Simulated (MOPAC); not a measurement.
**C2H5ClGeO (SMILES Cl[C]1([GeH3])CO1) at MNDO**

Aim: the electrostatic solvation energy at fixed shape (COSMO, thf) of C2H5ClGeO at MNDO, from 2 runs. 

The results are computed with MOPAC 23.2.5.

7 further runs of the same task are left out: 3 that didn't finish, 4 set aside as unsound or not needed.

**1. The structure to begin with**

The species is C2H5ClGeO (10 atoms), meant as a singlet with charge 0. As SMILES, `Cl[C]1([GeH3])CO1`. The shape comes from a force field and isn't a relaxed structure.

Bond lengths: Cl1–C2 1.792 Å, C2–Ge3 1.921 Å, C2–C4 1.435 Å, C2–O5 1.401 Å, C4–O5 1.371 Å, Ge3–H6 1.581 Å, Ge3–H7 1.551 Å, Ge3–H8 1.554 Å, C4–H9 1.181 Å, C4–H10 1.055 Å. Some angles: Cl1–C2–Ge3 118.3°, Cl1–C2–C4 122.8°, Cl1–C2–O5 114.6°, Ge3–C2–C4 115.6°, Ge3–C2–O5 111.6°, C4–C2–O5 57.8°, C2–C4–O5 59.8°, C2–O5–C4 62.4°, C2–Ge3–H6 109.6°, C2–Ge3–H7 112.3°.

**2. Energy and forces at MNDO**

c2h5clgeo.mop reads:

```
MNDO 1SCF BONDS DISP GRADIENTS AUX(PRECISION=6) THREADS=1
C2H5ClGeO

Cl -1.097000 1 -1.061900 1 1.852700 1
C -0.476200 1 -0.135600 1 0.449900 1
Ge 1.408600 1 -0.190400 1 0.082900 1
C -1.309700 1 0.267100 1 -0.646600 1
O -0.985700 1 1.164400 1 0.337900 1
H 2.209500 1 0.300300 1 1.354200 1
H 1.807100 1 0.738000 1 -1.093900 1
H 1.893000 1 -1.629500 1 -0.249300 1
H -2.447200 1 -0.008800 1 -0.486900 1
H -0.919400 1 0.505300 1 -1.597900 1
```

Started as:

```bash
$ mopac c2h5clgeo.mop
```

c2h5clgeo.out:

```text
MOPAC v23.2.5
MNDO CALCULATION RESULTS
[...]
           Empirical Formula: C2 H5 O Cl Ge  =    10 atoms
      MOLECULAR POINT GROUP   :   C1
[...]
     SCF FIELD WAS ACHIEVED
[...]
                              SUM =          7.60438 KCAL/MOL = FINAL HEAT OF FORMATION
          TOTAL ENERGY            =      -1081.27665 EV
          ELECTRONIC ENERGY       =      -3250.50454 EV
          CORE-CORE REPULSION     =       2169.22789 EV
          COSMO AREA              =        135.79 SQUARE ANGSTROMS
          COSMO VOLUME            =        130.37 CUBIC ANGSTROMS
          GRADIENT NORM           =        241.39020          =       76.33428 PER ATOM
          IONIZATION POTENTIAL    =         11.404449 EV
          HOMO LUMO ENERGIES (EV) =        -11.404  0.466
          NO. OF FILLED LEVELS    =         15
          MOLECULAR WEIGHT        =        153.1039         POINT GROUP:  C1
[...]
                             CARTESIAN COORDINATES
   1   Cl       -1.097000000    -1.061900000     1.852700000
   2    C       -0.476200000    -0.135600000     0.449900000
   3   Ge        1.408600000    -0.190400000     0.082900000
   4    C       -1.309700000     0.267100000    -0.646600000
   5    O       -0.985700000     1.164400000     0.337900000
   6    H        2.209500000     0.300300000     1.354200000
   7    H        1.807100000     0.738000000    -1.093900000
   8    H        1.893000000    -1.629500000    -0.249300000
   9    H       -2.447200000    -0.008800000    -0.486900000
  10    H       -0.919400000     0.505300000    -1.597900000
           Empirical Formula: C2 H5 O Cl Ge  =    10 atoms
[...]
              NET ATOMIC CHARGES AND DIPOLE CONTRIBUTIONS
  ATOM NO.   TYPE          CHARGE      No. of ELECS.   s-Pop       p-Pop
    1         Cl          -0.146450        7.1464     1.98455     5.16190
    2          C          -0.297504        4.2975     1.32370     2.97380
    3         Ge           1.624853        2.3751     0.86530     1.50985
    4          C           0.072479        3.9275     1.22244     2.70508
    5          O          -0.249027        6.2490     1.88175     4.36727
    6          H          -0.366032        1.3660     1.36603
    7          H          -0.382393        1.3824     1.38239
    8          H          -0.375478        1.3755     1.37548
    9          H           0.060552        0.9394     0.93945
   10          H           0.059000        0.9410     0.94100
 DIPOLE           X         Y         Z       TOTAL
 POINT-CHG.     1.579    -0.649    -2.445     2.982
 HYBRID        -1.152     0.019     0.074     1.155
 SUM            0.427    -0.630    -2.371     2.490
[...]
 * JOB ENDED NORMALLY *
[...]
```

Run time: 0.04 s. Hardware: 1 thread of Arm Neoverse N1, shared host.

**3. The energy at MNDO (COSMO thf)**

job.mop reads:

```
PRECISE SINGLET 1SCF EPS=7.43 MNDO AUX(PRECISION=6) T=10M THREADS=1
C2H5ClGeO

Cl    0.000000  0    0.000000  0    0.000000  0   0   0   0
C     1.792002  1    0.000000  0    0.000000  0   1   0   0
Ge    1.920980  1  118.340630  1    0.000000  0   2   1   0
C     1.434992  1  122.819800  1  158.718870  1   2   1   3
O     1.370899  1   59.845140  1  100.330410  1   4   2   1
H     1.580643  1  109.550330  1   79.300200  1   3   2   5
H     1.550996  1  107.111760  1  122.087940  1   3   6   2
H     1.554352  1  108.177970  1 -115.660070  1   3   7   6
H     1.181326  1  106.460660  1  107.409840  1   4   5   2
H     1.055483  1  122.047040  1 -133.787910  1   4   9   5
```

Started as:

```bash
$ mopac job.mop
```

job.out:

```text
MOPAC v23.2.5
MNDO CALCULATION RESULTS
[...]
           Empirical Formula: C2 H5 O Cl Ge  =    10 atoms
      MOLECULAR POINT GROUP   :   C1
[...]
     SCF FIELD WAS ACHIEVED
[...]
          FINAL HEAT OF FORMATION =          1.33983 KCAL/MOL =       5.60586 KJ/MOL
          VAN DER WAALS AREA      =        135.79 SQUARE ANGSTROMS
          DIELECTRIC ENERGY       =         -0.29934 EV
          COSMO AREA              =        135.79 SQUARE ANGSTROMS
          COSMO VOLUME            =        130.57 CUBIC ANGSTROMS
          IONIZATION POTENTIAL    =         11.433901 EV
          HOMO LUMO ENERGIES (EV) =        -11.434  0.417
          NO. OF FILLED LEVELS    =         15
          MOLECULAR WEIGHT        =        153.1039         POINT GROUP:  C1
[...]
                             CARTESIAN COORDINATES
   1   Cl        0.000000000     0.000000000     0.000000000
   2    C        1.792002000     0.000000000     0.000000000
   3   Ge        2.703915142     1.690733149     0.000000000
   4    C        2.569765737    -1.123705738     0.437688273
   5    O        2.375152014    -0.900333732    -0.900816308
   6    H        2.239827862     2.542012851    -1.248350175
   7    H        4.243077046     1.530164060    -0.103859492
   8    H        2.387892796     2.519936999     1.276150850
   9    H        1.908073884    -2.060604245     0.720382804
  10    H        3.572792352    -1.030824143     0.752894525
           Empirical Formula: C2 H5 O Cl Ge  =    10 atoms
[...]
              NET ATOMIC CHARGES AND DIPOLE CONTRIBUTIONS
  ATOM NO.   TYPE          CHARGE      No. of ELECS.   s-Pop       p-Pop
    1         Cl          -0.168927        7.1689     1.98425     5.18468
    2          C          -0.296266        4.2963     1.32744     2.96883
    3         Ge           1.728056        2.2719     0.84773     1.42421
    4          C           0.090668        3.9093     1.22494     2.68439
    5          O          -0.285418        6.2854     1.87976     4.40566
    6          H          -0.405181        1.4052     1.40518
    7          H          -0.405943        1.4059     1.40594
    8          H          -0.401712        1.4017     1.40171
    9          H           0.064999        0.9350     0.93500
   10          H           0.079725        0.9203     0.92028
 DIPOLE           X         Y         Z       TOTAL
 POINT-CHG.     2.480     0.947     2.108     3.390
 HYBRID        -0.490    -1.025     0.074     1.138
 SUM            1.990    -0.078     2.182     2.955
[...]
 * JOB ENDED NORMALLY *
[...]
```

It took 0.04 s on 1 thread of Arm Neoverse N1, shared host.

**4. What came out**

Level: MNDO.

| quantity | value |
| --- | --- |
| gas phase: total energy | -39.73618 Eh |
| gas phase: dipole moment | 2.49 D |
| gas phase: HOMO energy | -11.40 eV |
| gas phase: LUMO energy | 0.47 eV |
| gas phase: HOMO–LUMO gap | 11.87 eV |
| gas phase: heat of formation at this unrelaxed shape | 7.6 kcal/mol |
| gas phase: largest force on an atom | 6.943 eV/Å |
| COSMO, thf: dipole moment | 2.95 D |
| COSMO, thf: HOMO energy | -11.43 eV |
| COSMO, thf: LUMO energy | 0.42 eV |
| COSMO, thf: HOMO–LUMO gap | 11.85 eV |
| COSMO, thf: heat of formation | 1.3 kcal/mol |
| energy change from gas to solvent at fixed shape | -0.272 eV |

The solvent model (COSMO, thf) lowers the energy by 0.27 eV (−6.3 kcal/mol) at the same shape. It holds the electrostatic part alone, without cavity or dispersion terms. 
